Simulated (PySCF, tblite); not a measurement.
# C14H19N4S+, an ion with solvent molecules: infrared bands, interaction energy, NMR shifts and core binding energies, part 2 of 4

tblite 0.8.0 and PySCF 2.14.0. Atoms count from 0, parts from 1. Earlier steps stand in the parts before.

### 4 Counterpoise and decomposition: PBE0-D3(BJ)/def2-SVP

Job settings and geometry (Å):

```
{"job": {"kind": "inter", "xc": "PBE0", "basis": "def2-SVP", "disp": "d3bj", "pairs": false}, "charge": 1, "multiplicity": 1, "parts": [{"atoms": "0-13", "charge": 1, "multiplicity": 1}, {"atoms": "14-19", "charge": 0, "multiplicity": 1}, {"atoms": "20-25", "charge": 0, "multiplicity": 1}, {"atoms": "26-31", "charge": 0, "multiplicity": 1}, {"atoms": "32-37", "charge": 0, "multiplicity": 1}]}
C     -2.103889    -1.218483    -0.023664
C     -1.464860    -0.490611    -0.943359
C     -0.058917    -0.205739    -0.916374
C      0.589197     0.596347    -1.844086
C      1.941831     0.726597    -1.598463
S      2.480267    -0.112142    -0.250536
C      0.842576    -0.724648     0.104490
H     -3.163053    -1.395148    -0.095126
H     -1.597344    -1.648790     0.822984
H     -2.011876    -0.065712    -1.774013
H      0.097962     1.081730    -2.669159
H      2.631239     1.306789    -2.184803
H      0.852684    -1.827687     0.170615
H      0.544537    -0.381679     1.122143
C     -0.797814     1.154106     4.883892
C     -0.433202     0.495398     3.676226
N     -0.144065    -0.037747     2.704975
H     -1.827037     1.504076     4.813029
H     -0.707210     0.461809     5.720452
H     -0.135020     2.007379     5.047671
C      0.788029    -6.215679     0.058960
C      0.768238    -4.790343     0.082919
N      0.752041    -3.646051     0.101687
H     -0.197570    -6.590559    -0.215318
H      1.520865    -6.557965    -0.671113
H      1.057071    -6.593404     1.044840
C      0.374443     4.333492     2.203497
C      0.632408     3.154974     1.439360
N      0.836760     2.208649     0.828560
H      0.988289     5.152349     1.830349
H     -0.677514     4.602909     2.117496
H      0.617570     4.148468     3.251495
C      2.298750     5.060479     7.181977
C      1.599172     4.335288     6.170815
N      1.037018     3.754400     5.359604
H      2.763098     4.361792     7.877442
H      3.069863     5.677715     6.722009
H      1.599836     5.698217     7.722717
```

Method: PBE0-D3(BJ)/def2-SVP interaction energy, counterpoise and uncorrected, gas phase.

What it wrote:

```text
part 1, own basis, geometry of the cluster
coarse grid: 12480 points
cycle   1  E = -629.9386411818  dE =  1.387e+00  |g| = 2.668e-01  |ddm| = 4.237e+00
cycle   2  E = -629.9108778052  dE =  2.776e-02  |g| = 3.937e-01  |ddm| = 8.925e-01
cycle   3  E = -629.9602647903  dE = -4.939e-02  |g| = 7.124e-02  |ddm| = 5.740e-01
cycle   4  E = -629.9614063559  dE = -1.142e-03  |g| = 4.661e-02  |ddm| = 1.384e-01
cycle   5  E = -629.9619887142  dE = -5.824e-04  |g| = 6.520e-03  |ddm| = 5.170e-02
cycle   6  E = -629.9619975405  dE = -8.826e-06  |g| = 3.471e-03  |ddm| = 1.106e-02
cycle   7  E = -629.9620008704  dE = -3.330e-06  |g| = 7.700e-04  |ddm| = 4.368e-03
final grid: 116600 points
cycle   8  E = -630.0331140532  dE = -1.927e-05  |g| = 9.007e-03  |ddm| = 3.717e-02
cycle   9  E = -630.0330693378  dE =  4.472e-05  |g| = 1.483e-02  |ddm| = 3.015e-02
cycle  10  E = -630.0331374524  dE = -6.811e-05  |g| = 1.669e-03  |ddm| = 2.205e-02
cycle  11  E = -630.0331382140  dE = -7.616e-07  |g| = 3.453e-04  |ddm| = 2.163e-03
cycle  12  E = -630.0331382431  dE = -2.912e-08  |g| = 1.328e-04  |ddm| = 5.234e-04
cycle  13  E = -630.0331382477  dE = -4.571e-09  |g| = 3.461e-05  |ddm| = 1.708e-04
cycle  14  E = -630.0331382480  dE = -3.062e-10  |g| = 1.054e-05  |ddm| = 5.338e-05
converged SCF energy = -630.0331382480

part 2, own basis, geometry of the cluster
coarse grid: 5096 points
cycle   1  E = -132.4324895592  dE =  2.775e-01  |g| = 3.993e-01  |ddm| = 2.601e+00
cycle   2  E = -132.3008455309  dE =  1.316e-01  |g| = 8.684e-01  |ddm| = 1.033e+00
cycle   3  E = -132.4732840620  dE = -1.724e-01  |g| = 6.738e-02  |ddm| = 6.622e-01
cycle   4  E = -132.4743876770  dE = -1.104e-03  |g| = 2.080e-02  |ddm| = 8.252e-02
cycle   5  E = -132.4744902110  dE = -1.025e-04  |g| = 3.699e-03  |ddm| = 1.944e-02
cycle   6  E = -132.4744935991  dE = -3.388e-06  |g| = 6.133e-04  |ddm| = 4.261e-03
final grid: 49528 points
cycle   7  E = -132.4907899783  dE = -8.842e-06  |g| = 4.242e-03  |ddm| = 1.335e-02
cycle   8  E = -132.4907904121  dE = -4.338e-07  |g| = 4.104e-03  |ddm| = 7.288e-03
cycle   9  E = -132.4907945858  dE = -4.174e-06  |g| = 6.301e-04  |ddm| = 3.454e-03
cycle  10  E = -132.4907946714  dE = -8.558e-08  |g| = 1.602e-04  |ddm| = 5.372e-04
cycle  11  E = -132.4907946768  dE = -5.443e-09  |g| = 2.619e-05  |ddm| = 1.365e-04
cycle  12  E = -132.4907946770  dE = -1.792e-10  |g| = 3.239e-06  |ddm| = 3.032e-05
converged SCF energy = -132.4907946770

part 3, own basis, geometry of the cluster
coarse grid: 5096 points
cycle   1  E = -132.4329725859  dE =  2.768e-01  |g| = 3.997e-01  |ddm| = 2.601e+00
cycle   2  E = -132.3014194925  dE =  1.316e-01  |g| = 8.685e-01  |ddm| = 1.031e+00
cycle   3  E = -132.4737985909  dE = -1.724e-01  |g| = 6.721e-02  |ddm| = 6.611e-01
cycle   4  E = -132.4748955880  dE = -1.097e-03  |g| = 2.078e-02  |ddm| = 8.222e-02
cycle   5  E = -132.4749978605  dE = -1.023e-04  |g| = 3.707e-03  |ddm| = 1.940e-02
cycle   6  E = -132.4750012648  dE = -3.404e-06  |g| = 6.122e-04  |ddm| = 4.265e-03
final grid: 49528 points
cycle   7  E = -132.4908427896  dE = -9.442e-06  |g| = 4.386e-03  |ddm| = 1.458e-02
cycle   8  E = -132.4908432548  dE = -4.652e-07  |g| = 4.239e-03  |ddm| = 7.530e-03
cycle   9  E = -132.4908477046  dE = -4.450e-06  |g| = 6.659e-04  |ddm| = 3.575e-03
cycle  10  E = -132.4908478006  dE = -9.600e-08  |g| = 1.610e-04  |ddm| = 5.599e-04
cycle  11  E = -132.4908478061  dE = -5.508e-09  |g| = 2.692e-05  |ddm| = 1.415e-04
cycle  12  E = -132.4908478063  dE = -1.879e-10  |g| = 3.165e-06  |ddm| = 3.059e-05
converged SCF energy = -132.4908478063

part 4, own basis, geometry of the cluster
coarse grid: 5096 points
cycle   1  E = -132.4322549677  dE =  2.730e-01  |g| = 3.999e-01  |ddm| = 2.599e+00
cycle   2  E = -132.3000130192  dE =  1.322e-01  |g| = 8.702e-01  |ddm| = 1.030e+00
cycle   3  E = -132.4731119461  dE = -1.731e-01  |g| = 6.667e-02  |ddm| = 6.611e-01
cycle   4  E = -132.4741908342  dE = -1.079e-03  |g| = 2.079e-02  |ddm| = 8.187e-02
cycle   5  E = -132.4742933092  dE = -1.025e-04  |g| = 3.714e-03  |ddm| = 1.939e-02
cycle   6  E = -132.4742967282  dE = -3.419e-06  |g| = 6.138e-04  |ddm| = 4.267e-03
final grid: 49528 points
cycle   7  E = -132.4909644702  dE = -9.177e-06  |g| = 4.285e-03  |ddm| = 1.443e-02
cycle   8  E = -132.4909647526  dE = -2.823e-07  |g| = 4.221e-03  |ddm| = 7.276e-03
cycle   9  E = -132.4909691043  dE = -4.352e-06  |g| = 8.358e-04  |ddm| = 3.556e-03
cycle  10  E = -132.4909692574  dE = -1.530e-07  |g| = 1.421e-04  |ddm| = 6.514e-04
cycle  11  E = -132.4909692617  dE = -4.353e-09  |g| = 2.642e-05  |ddm| = 1.395e-04
cycle  12  E = -132.4909692619  dE = -1.827e-10  |g| = 2.940e-06  |ddm| = 2.987e-05
converged SCF energy = -132.4909692619

part 5, own basis, geometry of the cluster
coarse grid: 5096 points
cycle   1  E = -132.4325330013  dE =  2.732e-01  |g| = 3.998e-01  |ddm| = 2.600e+00
cycle   2  E = -132.3000158972  dE =  1.325e-01  |g| = 8.709e-01  |ddm| = 1.030e+00
cycle   3  E = -132.4733903727  dE = -1.734e-01  |g| = 6.679e-02  |ddm| = 6.615e-01
cycle   4  E = -132.4744726314  dE = -1.082e-03  |g| = 2.082e-02  |ddm| = 8.192e-02
cycle   5  E = -132.4745753992  dE = -1.028e-04  |g| = 3.711e-03  |ddm| = 1.942e-02
cycle   6  E = -132.4745788130  dE = -3.414e-06  |g| = 6.154e-04  |ddm| = 4.270e-03
final grid: 49528 points
cycle   7  E = -132.4909606518  dE = -8.877e-06  |g| = 4.318e-03  |ddm| = 1.193e-02
cycle   8  E = -132.4909610559  dE = -4.041e-07  |g| = 4.197e-03  |ddm| = 7.333e-03
cycle   9  E = -132.4909654111  dE = -4.355e-06  |g| = 6.511e-04  |ddm| = 3.518e-03
cycle  10  E = -132.4909655026  dE = -9.152e-08  |g| = 1.588e-04  |ddm| = 5.482e-04
cycle  11  E = -132.4909655080  dE = -5.378e-09  |g| = 2.591e-05  |ddm| = 1.385e-04
cycle  12  E = -132.4909655082  dE = -1.759e-10  |g| = 3.039e-06  |ddm| = 2.845e-05
converged SCF energy = -132.4909655082

part 1, own basis, relaxed alone
coarse grid: 12480 points
cycle   1  E = -629.9403053312  dE =  1.335e+00  |g| = 2.652e-01  |ddm| = 4.223e+00
cycle   2  E = -629.9103215266  dE =  2.998e-02  |g| = 3.999e-01  |ddm| = 8.916e-01
cycle   3  E = -629.9614020960  dE = -5.108e-02  |g| = 7.407e-02  |ddm| = 5.801e-01
cycle   4  E = -629.9626604685  dE = -1.258e-03  |g| = 4.747e-02  |ddm| = 1.396e-01
cycle   5  E = -629.9632636836  dE = -6.032e-04  |g| = 6.143e-03  |ddm| = 5.196e-02
cycle   6  E = -629.9632711228  dE = -7.439e-06  |g| = 3.518e-03  |ddm| = 1.047e-02
cycle   7  E = -629.9632745453  dE = -3.423e-06  |g| = 7.449e-04  |ddm| = 4.325e-03
final grid: 116600 points
cycle   8  E = -630.0344817055  dE = -1.692e-05  |g| = 9.128e-03  |ddm| = 3.539e-02
cycle   9  E = -630.0344342560  dE =  4.745e-05  |g| = 1.518e-02  |ddm| = 3.051e-02
cycle  10  E = -630.0345056390  dE = -7.138e-05  |g| = 1.707e-03  |ddm| = 2.234e-02
cycle  11  E = -630.0345064458  dE = -8.068e-07  |g| = 3.563e-04  |ddm| = 2.226e-03
cycle  12  E = -630.0345064776  dE = -3.178e-08  |g| = 1.256e-04  |ddm| = 5.241e-04
cycle  13  E = -630.0345064817  dE = -4.059e-09  |g| = 3.473e-05  |ddm| = 1.662e-04
cycle  14  E = -630.0345064820  dE = -3.005e-10  |g| = 1.088e-05  |ddm| = 5.197e-05
converged SCF energy = -630.0345064820

part 2, own basis, relaxed alone
coarse grid: 5096 points
cycle   1  E = -132.4328183256  dE =  2.678e-01  |g| = 4.014e-01  |ddm| = 2.596e+00
cycle   2  E = -132.3004747609  dE =  1.323e-01  |g| = 8.715e-01  |ddm| = 1.026e+00
cycle   3  E = -132.4738697435  dE = -1.734e-01  |g| = 6.552e-02  |ddm| = 6.590e-01
cycle   4  E = -132.4749110188  dE = -1.041e-03  |g| = 2.066e-02  |ddm| = 8.125e-02
cycle   5  E = -132.4750123374  dE = -1.013e-04  |g| = 3.744e-03  |ddm| = 1.921e-02
cycle   6  E = -132.4750158091  dE = -3.472e-06  |g| = 6.110e-04  |ddm| = 4.265e-03
final grid: 49528 points
cycle   7  E = -132.4910661863  dE = -8.864e-06  |g| = 4.303e-03  |ddm| = 1.270e-02
cycle   8  E = -132.4910666096  dE = -4.233e-07  |g| = 4.177e-03  |ddm| = 7.440e-03
cycle   9  E = -132.4910709279  dE = -4.318e-06  |g| = 6.891e-04  |ddm| = 3.532e-03
cycle  10  E = -132.4910710309  dE = -1.029e-07  |g| = 1.587e-04  |ddm| = 5.706e-04
cycle  11  E = -132.4910710363  dE = -5.399e-09  |g| = 2.600e-05  |ddm| = 1.411e-04
cycle  12  E = -132.4910710364  dE = -1.760e-10  |g| = 2.963e-06  |ddm| = 2.846e-05
converged SCF energy = -132.4910710364

part 3, own basis, relaxed alone: E = -132.4910710364 (as before)

part 4, own basis, relaxed alone: E = -132.4910710364 (as before)

part 5, own basis, relaxed alone: E = -132.4910710364 (as before)

cluster
final grid: 314696 points
cycle   1  E = -1160.0560907488  dE = -4.424e-02  |g| = 1.730e-01  |ddm| = 1.458e+00
cycle   2  E = -1160.0319537485  dE =  2.414e-02  |g| = 3.764e-01  |ddm| = 4.591e-01
cycle   3  E = -1160.0632596823  dE = -3.131e-02  |g| = 3.402e-02  |ddm| = 2.707e-01
cycle   4  E = -1160.0635073814  dE = -2.477e-04  |g| = 1.607e-02  |ddm| = 5.838e-02
cycle   5  E = -1160.0635700668  dE = -6.269e-05  |g| = 4.893e-03  |ddm| = 1.955e-02
cycle   6  E = -1160.0635751632  dE = -5.096e-06  |g| = 2.368e-03  |ddm| = 6.663e-03
cycle   7  E = -1160.0635762953  dE = -1.132e-06  |g| = 9.000e-04  |ddm| = 2.425e-03
cycle   8  E = -1160.0635764851  dE = -1.898e-07  |g| = 2.064e-04  |ddm| = 9.309e-04
cycle   9  E = -1160.0635764958  dE = -1.068e-08  |g| = 6.057e-05  |ddm| = 2.995e-04
cycle  10  E = -1160.0635764964  dE = -6.512e-10  |g| = 4.379e-05  |ddm| = 1.140e-04
cycle  11  E = -1160.0635764968  dE = -4.402e-10  |g| = 1.729e-05  |ddm| = 5.589e-05
converged SCF energy = -1160.0635764968

part 1 in the basis of the cluster
final grid: 314696 points
cycle   1  E = -630.0346215429  dE = -1.483e-03  |g| = 3.110e-03  |ddm| = 3.138e-01
cycle   2  E = -630.0346238611  dE = -2.318e-06  |g| = 2.375e-03  |ddm| = 1.274e-02
cycle   3  E = -630.0346250654  dE = -1.204e-06  |g| = 1.063e-03  |ddm| = 4.254e-03
cycle   4  E = -630.0346253301  dE = -2.648e-07  |g| = 4.182e-04  |ddm| = 1.362e-03
cycle   5  E = -630.0346253748  dE = -4.466e-08  |g| = 9.852e-05  |ddm| = 5.329e-04
cycle   6  E = -630.0346253775  dE = -2.716e-09  |g| = 1.903e-05  |ddm| = 1.532e-04
cycle   7  E = -630.0346253776  dE = -1.036e-10  |g| = 7.858e-06  |ddm| = 3.437e-05
converged SCF energy = -630.0346253776

part 2 in the basis of the cluster
final grid: 314696 points
cycle   1  E = -132.4938437605  dE = -3.052e-03  |g| = 1.093e-02  |ddm| = 5.106e-01
cycle   2  E = -132.4938333484  dE =  1.041e-05  |g| = 1.629e-02  |ddm| = 4.028e-02
cycle   3  E = -132.4938878297  dE = -5.448e-05  |g| = 4.781e-03  |ddm| = 1.529e-02
cycle   4  E = -132.4938927907  dE = -4.961e-06  |g| = 1.015e-03  |ddm| = 4.479e-03
cycle   5  E = -132.4938930779  dE = -2.872e-07  |g| = 3.118e-05  |ddm| = 1.384e-03
cycle   6  E = -132.4938930781  dE = -2.281e-10  |g| = 7.854e-06  |ddm| = 4.647e-05
converged SCF energy = -132.4938930781

part 3 in the basis of the cluster
final grid: 314696 points
cycle   1  E = -132.4933302265  dE = -2.484e-03  |g| = 9.677e-03  |ddm| = 4.838e-01
cycle   2  E = -132.4933194382  dE =  1.079e-05  |g| = 1.505e-02  |ddm| = 3.945e-02
cycle   3  E = -132.4933666625  dE = -4.722e-05  |g| = 3.873e-03  |ddm| = 1.388e-02
cycle   4  E = -132.4933699160  dE = -3.254e-06  |g| = 8.847e-04  |ddm| = 3.991e-03
cycle   5  E = -132.4933701355  dE = -2.195e-07  |g| = 1.868e-05  |ddm| = 1.195e-03
cycle   6  E = -132.4933701356  dE = -9.166e-11  |g| = 5.107e-06  |ddm| = 2.676e-05
converged SCF energy = -132.4933701356

part 4 in the basis of the cluster
final grid: 314696 points
cycle   1  E = -132.4935002361  dE = -2.537e-03  |g| = 1.003e-02  |ddm| = 3.349e-01
cycle   2  E = -132.4934989967  dE =  1.239e-06  |g| = 1.415e-02  |ddm| = 2.831e-02
cycle   3  E = -132.4935391774  dE = -4.018e-05  |g| = 4.739e-03  |ddm| = 1.330e-02
cycle   4  E = -132.4935440467  dE = -4.869e-06  |g| = 9.681e-04  |ddm| = 4.087e-03
cycle   5  E = -132.4935443087  dE = -2.620e-07  |g| = 2.430e-05  |ddm| = 1.209e-03
cycle   6  E = -132.4935443088  dE = -1.307e-10  |g| = 1.068e-05  |ddm| = 4.265e-05
converged SCF energy = -132.4935443088

part 5 in the basis of the cluster
final grid: 314696 points
cycle   1  E = -132.4935680796  dE = -2.602e-03  |g| = 1.080e-02  |ddm| = 4.249e-01
cycle   2  E = -132.4935512132  dE =  1.687e-05  |g| = 1.705e-02  |ddm| = 3.567e-02
cycle   3  E = -132.4936121757  dE = -6.096e-05  |g| = 4.247e-03  |ddm| = 1.467e-02
cycle   4  E = -132.4936161078  dE = -3.932e-06  |g| = 9.896e-04  |ddm| = 4.185e-03
cycle   5  E = -132.4936163832  dE = -2.754e-07  |g| = 2.338e-05  |ddm| = 1.303e-03
cycle   6  E = -132.4936163833  dE = -1.189e-10  |g| = 8.013e-06  |ddm| = 3.660e-05
converged SCF energy = -132.4936163833

Interaction energy (kcal/mol)
  counterpoise      -42.166
  uncorrected       -49.912
  dispersion part    -7.950
  deformation         1.275
  binding           -40.891

Decomposition of the uncorrected value (kcal/mol)
  electrostatic     -59.183
  Pauli              49.677
  orbital           -32.455
  dispersion         -7.950

Charge of each part in the cluster: 0.883 0.040 0.046 -0.004 0.034
```

It took 10 min on 1 thread of Intel Xeon Platinum 8375C at 2.90GHz, shared host; peak memory 1.1 GiB.

Contacts at this geometry (a selection, picked against the atoms' radii; other short pairs can be missing):

| atoms | distance (Å) | kind (by distance and angle) | angle (°) |
| --- | --- | --- | --- |
| H13···N16 | 1.76 | weak hydrogen bond | 170 |
| H12···N22 | 1.82 | weak hydrogen bond | 173 |
| H19···N34 | 2.13 | weak hydrogen bond | 176 |
| H31···N34 | 2.19 | weak hydrogen bond | 178 |

The decomposition goes in steps from the parts' own densities: electrostatics between them unchanged, then the rise on making their orbitals orthogonal (called Pauli here; it holds the exchange-correlation between the parts too, so it can be small or negative at long range), then orbital relaxation, then the dispersion term. Charges of the parts share the cluster's density out in proportion to the parts' own densities.

The SCF energies in the log hold no dispersion term; the tabulated energies do.

The parts:

| part | SMILES | deformation (kcal/mol) | HOMO alone (eV) | charge in the cluster (e) |
| --- | --- | --- | --- | --- |
| 1 | C=C[C+]1C=CSC1 | 0.84 | -12.09 | 0.883 |
| 2 | CC#N | 0.17 | -9.40 | 0.040 |
| 3 | CC#N | 0.14 | -9.40 | 0.046 |
| 4 | CC#N | 0.06 | -9.40 | -0.004 |
| 5 | CC#N | 0.07 | -9.40 | 0.034 |

[end of part 2 of 4]
